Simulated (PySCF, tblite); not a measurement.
**C₆H₅BrF radical: geometry, infrared bands and EPR parameters**

What infrared bands and EPR parameters should C₆H₅BrF radical (`[H]/[C]=C(F)/C=C(\Br)C=C`) show?

Computed with tblite 0.8.0 and PySCF 2.14.0, with density-fitted response routines of our own, on a single molecule in the gas phase. Atoms count from 0, in the outputs and in this text.

## 1. The starting structure

13 atoms, charge 0, multiplicity 2; geometry from: force field or distance geometry start.

Bonds of the start (Å): C0–C1 1.34, C1–F2 1.34, C1–C3 1.46, C3–C4 1.33, C4–Br5 1.91, C4–C6 1.46, C6–C7 1.33, C0–H8 1.08, C3–H9 1.08, C6–H10 1.08, C7–H11 1.08, C7–H12 1.09.

## 2. Relaxing the molecule with GFN2-xTB

What the job is given:

```
{"job": {"kind": "relax", "xc": "GFN2-xTB", "basis": "xTB"}, "charge": 0, "multiplicity": 2}
C     -2.394300    -0.679500    -0.453300
C     -2.057100     0.616100    -0.402800
F     -2.956500     1.595000    -0.567900
C     -0.645600     0.904300    -0.137000
C      0.247000    -0.067700     0.053000
Br    -0.267700    -1.905600    -0.043700
C      1.642200     0.274600     0.303600
C      2.492900    -0.737800     0.476900
H     -3.414300    -0.987500    -0.641800
H     -0.364700     1.940200    -0.075900
H      1.992900     1.295100     0.367200
H      2.190100    -1.776100     0.424400
H      3.530700    -0.470500     0.679600
```

On the command line:

```bash
$ OMP_NUM_THREADS=1 python probes_run.py task.json out
```

One launch serves the whole session: the jobs run in the order shown.

What it wrote:

```text
step      E/eV     max force
  0    -653.79151    2.641
  1    -653.94147    1.255
  2    -653.99663    0.726
  3    -654.05043    0.697
  4    -654.09614    0.493
  5    -654.11534    0.456
  6    -654.12792    0.230
  7    -654.13403    0.254
  8    -654.14040    0.214
  9    -654.14533    0.231
 10    -654.14785    0.160
 11    -654.14923    0.100
 12    -654.15040    0.114
 13    -654.15156    0.073
 14    -654.15207    0.064
 15    -654.15234    0.051
 16    -654.15260    0.043
 17    -654.15284    0.036
 18    -654.15297    0.025
 19    -654.15303    0.018
 20    -654.15307    0.026
 21    -654.15314    0.032
 22    -654.15321    0.026
 23    -654.15326    0.015
 24    -654.15328    0.011
 25    -654.15329    0.014
 26    -654.15331    0.013
 27    -654.15332    0.008
```

The steps of the relaxation:

| step | energy from step 0 (eV) | largest force (eV/Å) |
| --- | --- | --- |
| 0 | 0.0000 | 2.6414 |
| 1 | -0.1500 | 1.2549 |
| 2 | -0.2051 | 0.7261 |
| 3 | -0.2589 | 0.6968 |
| 4 | -0.3046 | 0.4932 |
| 5 | -0.3238 | 0.4564 |
| 6 | -0.3364 | 0.2304 |
| 7 | -0.3425 | 0.2539 |
| 8 | -0.3489 | 0.2138 |
| 9 | -0.3538 | 0.2312 |
| 10 | -0.3563 | 0.1599 |
| 11 | -0.3577 | 0.0999 |
| 12 | -0.3589 | 0.1138 |
| 13 | -0.3601 | 0.0734 |
| 14 | -0.3606 | 0.0641 |
| 15 | -0.3608 | 0.0511 |
| 16 | -0.3611 | 0.0428 |
| 17 | -0.3613 | 0.0356 |
| 18 | -0.3615 | 0.0253 |
| 19 | -0.3615 | 0.0185 |
| 20 | -0.3616 | 0.0256 |
| 21 | -0.3616 | 0.0320 |
| 22 | -0.3617 | 0.0263 |
| 23 | -0.3618 | 0.0149 |
| 24 | -0.3618 | 0.0114 |
| 25 | -0.3618 | 0.0137 |
| 26 | -0.3618 | 0.0129 |
| 27 | -0.3618 | 0.0085 |

Distances of close pairs at the start and the end, largest changes first:

| bond | before (Å) | after (Å) | change (Å) |
| --- | --- | --- | --- |
| C1–F2 | 1.340 | 1.375 | +0.036 |
| C0–C1 | 1.340 | 1.310 | -0.029 |
| C1–C3 | 1.465 | 1.439 | -0.026 |
| C4–C6 | 1.458 | 1.438 | -0.020 |
| C4–Br5 | 1.911 | 1.929 | +0.018 |
| C0–H8 | 1.082 | 1.065 | -0.017 |
| C7–H12 | 1.091 | 1.076 | -0.015 |
| C3–C4 | 1.333 | 1.342 | +0.009 |

The next job starts from the end point, and lists it.

## 3. Vibrational analysis with GFN2-xTB

What the job is given:

```
{"job": {"kind": "ir", "xc": "GFN2-xTB", "basis": "xTB"}, "charge": 0, "multiplicity": 2}
C     -2.469438    -0.643052    -0.467542
C     -2.054993     0.598037    -0.395229
F     -2.884157     1.683185    -0.557548
C     -0.680267     0.936429    -0.136582
C      0.245961    -0.017870     0.044294
Br    -0.374912    -1.840515    -0.064970
C      1.642350     0.200863     0.309110
C      2.562932    -0.741042     0.491272
H     -3.401854    -1.127317    -0.641441
H     -0.418354     1.982590    -0.091999
H      1.917949     1.247514     0.355280
H      2.320383    -1.790193     0.451639
H      3.590011    -0.488145     0.685988
```

What it wrote:

```text
mode    cm-1     km/mol
  1      81.4      0.01
  2     101.1      1.65
  3     155.8      3.76
  4     183.2      0.00
  5     203.4      3.78
  6     299.4      1.43
  7     360.0      7.77
  8     372.6      0.18
  9     454.0      0.75
 10     499.2      4.59
 11     536.7      7.55
 12     594.2      3.78
 13     660.1     29.49
 14     667.6      3.83
 15     783.0     11.84
 16     827.7      9.23
 17     889.3      8.26
 18     901.0    134.28
 19     968.8     12.84
 20     990.0     22.79
 21    1098.3      9.98
 22    1166.9     51.01
 23    1225.9     34.27
 24    1290.9     12.48
 25    1396.8      3.03
 26    1578.9      8.53
 27    1639.8     65.25
 28    1658.9     13.94
 29    3048.4     11.50
 30    3097.9      2.52
 31    3107.1     12.11
 32    3144.1     26.33
 33    3209.2      0.07
```

Which atoms move in the most intense modes:

| cm⁻¹ | km/mol | atoms |
| --- | --- | --- |
| 660 | 29.5 | H8 62 % |
| 901 | 134.3 | C1 28 %, F2 28 %, C3 23 %, C0 15 % |
| 990 | 22.8 | H10 53 %, H11 38 % |
| 1167 | 51.0 | C4 34 %, C6 21 %, H9 11 %, H10 11 % |
| 1226 | 34.3 | H9 28 %, C1 21 %, C3 18 %, H10 13 % |
| 1640 | 65.2 | C1 27 %, C0 19 %, C7 15 %, C6 13 % |
| 1659 | 13.9 | C6 37 %, C7 27 %, C1 14 % |
| 3144 | 26.3 | H12 71 %, H11 19 % |

## 4. g tensor and hyperfine couplings: B3LYP/def2-TZVP-core+pcH-1

Settings changed since step 3:

```diff
@@ -1,2 +1,2 @@
-{"job": {"kind": "ir", "xc": "GFN2-xTB", "basis": "xTB"}, "charge": 0, "multiplicity": 2}
+{"job": {"kind": "epr", "basis": "pcH-1"}, "charge": 0, "multiplicity": 2}
 C     -2.469438    -0.643052    -0.467542
```

Method: UKS B3LYP, def2-TZVP-core on Br, pcH-1 on C F H, non-relativistic, mean-field spin-orbit, GIAO.

What it wrote:

```text
UKS, coarse grid
  cycle   1  E = -2905.44270715  |g| = 1.63e+00
  cycle   2  E = -2905.36802756  |g| = 8.64e-01
  cycle   3  E = -2905.42514618  |g| = 5.79e-01
  cycle   4  E = -2905.53688749  |g| = 1.75e-01
  cycle   5  E = -2905.55251305  |g| = 5.75e-02
  cycle   6  E = -2905.55408993  |g| = 1.45e-02
  cycle   7  E = -2905.55418653  |g| = 5.60e-03
  cycle   8  E = -2905.55421462  |g| = 2.70e-03
  cycle   9  E = -2905.55422742  |g| = 2.15e-03
  cycle  10  E = -2905.55423503  |g| = 1.02e-03
  cycle  11  E = -2905.55423919  |g| = 7.38e-04
UKS, final grid
  cycle   1  E = -2905.55422789  |g| = 9.18e-04
  cycle   2  E = -2905.55422771  |g| = 1.55e-03
  cycle   3  E = -2905.55422901  |g| = 3.14e-04
  cycle   4  E = -2905.55422926  |g| = 2.66e-04
  cycle   5  E = -2905.55422971  |g| = 1.10e-04
  cycle   6  E = -2905.55422974  |g| = 6.01e-05
  cycle   7  E = -2905.55422974  |g| = 1.80e-05
E = -2905.55422974 Eh   <S^2> = 0.7655 (exact 0.7500)
g shifts (ppm)      1          2          3
  rmc          -237       -237       -237
  gc             17         88         99
  oz_so       -1594      13052      17051
  total       -1813      12904      16912
hyperfine (MHz)  atom isotope    a_iso     a_fc   dipolar eigenvalues
    0   13C     448.66     447.80    -72.50    -48.08    120.59
    1   13C      29.88      30.04    -17.52      4.89     12.62
    2   19F     280.80     278.96   -135.32    -86.08    221.40
    3   13C       5.63       5.79     -3.27      0.72      2.55
    4   13C       2.40       2.46     -9.30      3.66      5.64
    5  79Br     377.47     396.28   -195.37   -188.69    384.06
    6   13C       3.22       3.21     -1.34     -0.57      1.90
    7   13C       2.82       2.86     -5.86      2.06      3.80
    8    1H      -4.72      -4.90    -28.29     -8.00     36.30
    9    1H      -3.04      -2.97     -2.19     -1.97      4.17
   10    1H      -1.76      -1.75     -0.80     -0.71      1.51
   11    1H       3.89       3.89     -3.01     -2.01      5.02
   12    1H       4.40       4.41     -0.84      0.20      0.64
```

Run time: 4.8 min. Hardware: 1 thread of Arm Neoverse V1, shared host; peak memory 1.4 GiB.

Principal g values 2.00051, 2.01522, 2.01923; g(iso) = 2.01165, against 2.00232 for a free electron.

Hyperfine couplings, nucleus by nucleus at this fixed geometry (no averaging over rotations):

| nuclei | isotope | a(iso) (MHz) | a(iso) (G, at g = 2.0023) | largest dipolar term (MHz) |
| --- | --- | --- | --- | --- |
| C0 | 13C | 448.7 | 160.1 | 120.6 |
| Br5 | 79Br | 377.5 | 134.7 | 384.1 |
| F2 | 19F | 280.8 | 100.2 | 221.4 |
| C1 | 13C | 29.9 | 10.7 | -17.5 |
| C3 | 13C | 5.6 | 2.0 | -3.3 |
| H8 | 1H | -4.7 | -1.7 | 36.3 |
| H12 | 1H | 4.4 | 1.6 | -0.8 |
| H11 | 1H | 3.9 | 1.4 | 5.0 |
| C6 | 13C | 3.2 | 1.1 | 1.9 |
| H9 | 1H | -3.0 | -1.1 | 4.2 |
| C7 | 13C | 2.8 | 1.0 | -5.9 |
| C4 | 13C | 2.4 | 0.9 | -9.3 |
| H10 | 1H | -1.8 | -0.6 | 1.5 |

Mulliken spin populations:

C0 0.86; C1 -0.08; F2 0.03; C3 0.05; C4 -0.05; Br5 0.21; C6 0.02; C7 -0.03; H8 -0.02; H9 0.00; H10 0.00; H11 0.00; H12 0.00

In first order the couplings over 0.8 MHz of 79Br, 19F, 1H give 256 distinct lines over 510.6 G.

The fields below are evaluated on a grid from the run's orbitals.

ELF in a plane through or near 13 of the atoms.

Ten even steps from '0' (0.00) to '9' (1.00):
```
0000000000000000000000000000
0000000000000000000000000000
0000000000000000000000000000
0000000000000058500000000000
0000000048830299910121000000
0000000089980499920564100000
0000000089990299810788510000
0000452049981153552738730000
0005998235345573492678620000
0008999666455286769132200000
0007999248555243148850000000
0002677435205873163256310000
0000014998105435371389940000
0000006999035452568899970000
0000005993076353613699950000
0000000420178647610158600000
0000000000156666300001000000
0000000000013322100000000000
0000000000000000000000000000
0000000000000000000000000000
```
The map spans 12.6 Å across and 9.0 Å up, centred on the molecule. Atoms in the plane (x, y in Å): C0 (2.4, -1.0), C1 (2.2, 0.3), F2 (3.1, 1.3), C3 (0.8, 0.8), C4 (-0.3, 0.0), Br5 (0.1, -1.9), C6 (-1.6, 0.4), C7 (-2.7, -0.4), H8 (3.3, -1.6), H9 (0.7, 1.9), H10 (-1.8, 1.5), H11 (-2.6, -1.4), H12 (-3.7, 0.0).

On the surface of density 0.002 e/bohr³ the electrostatic potential runs from -0.95 V near F2 to 1.30 V near H9.

The spin density lies nearest to C0 53 %; Br5 20 %; C1 6 % (both signs); H8 6 %.

## 5. Results

| quantity | value |
| --- | --- |
| strongest single infrared mode (GFN2-xTB) | 901 cm⁻¹, 134 km/mol |
| zero-point energy (GFN2-xTB) | 53.2 kcal/mol |
| g(iso) (B3LYP) | 2.01165 |
| ⟨S²⟩ | 0.765 (exact 0.75) |
| largest a(iso) | 13C on C0, 448.7 MHz |
| potential on the surface of density 0.002 e/bohr³, 1st and 99th percentile | -0.95 V and 1.30 V |

**Reading.** The optimisation took 27 steps and gained 0.362 eV; among the close pairs (by a distance rule), C1–F2 changed most, from 1.340 to 1.375 Å. No mode is imaginary among the 33: a minimum at this level. The strongest single mode, at 901 cm⁻¹, is spread over several atoms, C1, F2, C3, C0 among them. Unscaled tight-binding wavenumbers are off by several per cent, some by more. Its intensities can rank the bands wrongly. Most of the unpaired spin sits on C0 (0.86 e). The isotropic g lies 9.3 ppt above the free-electron value. The hyperfine terms hold no scalar relativity, which the heavier nuclei need.
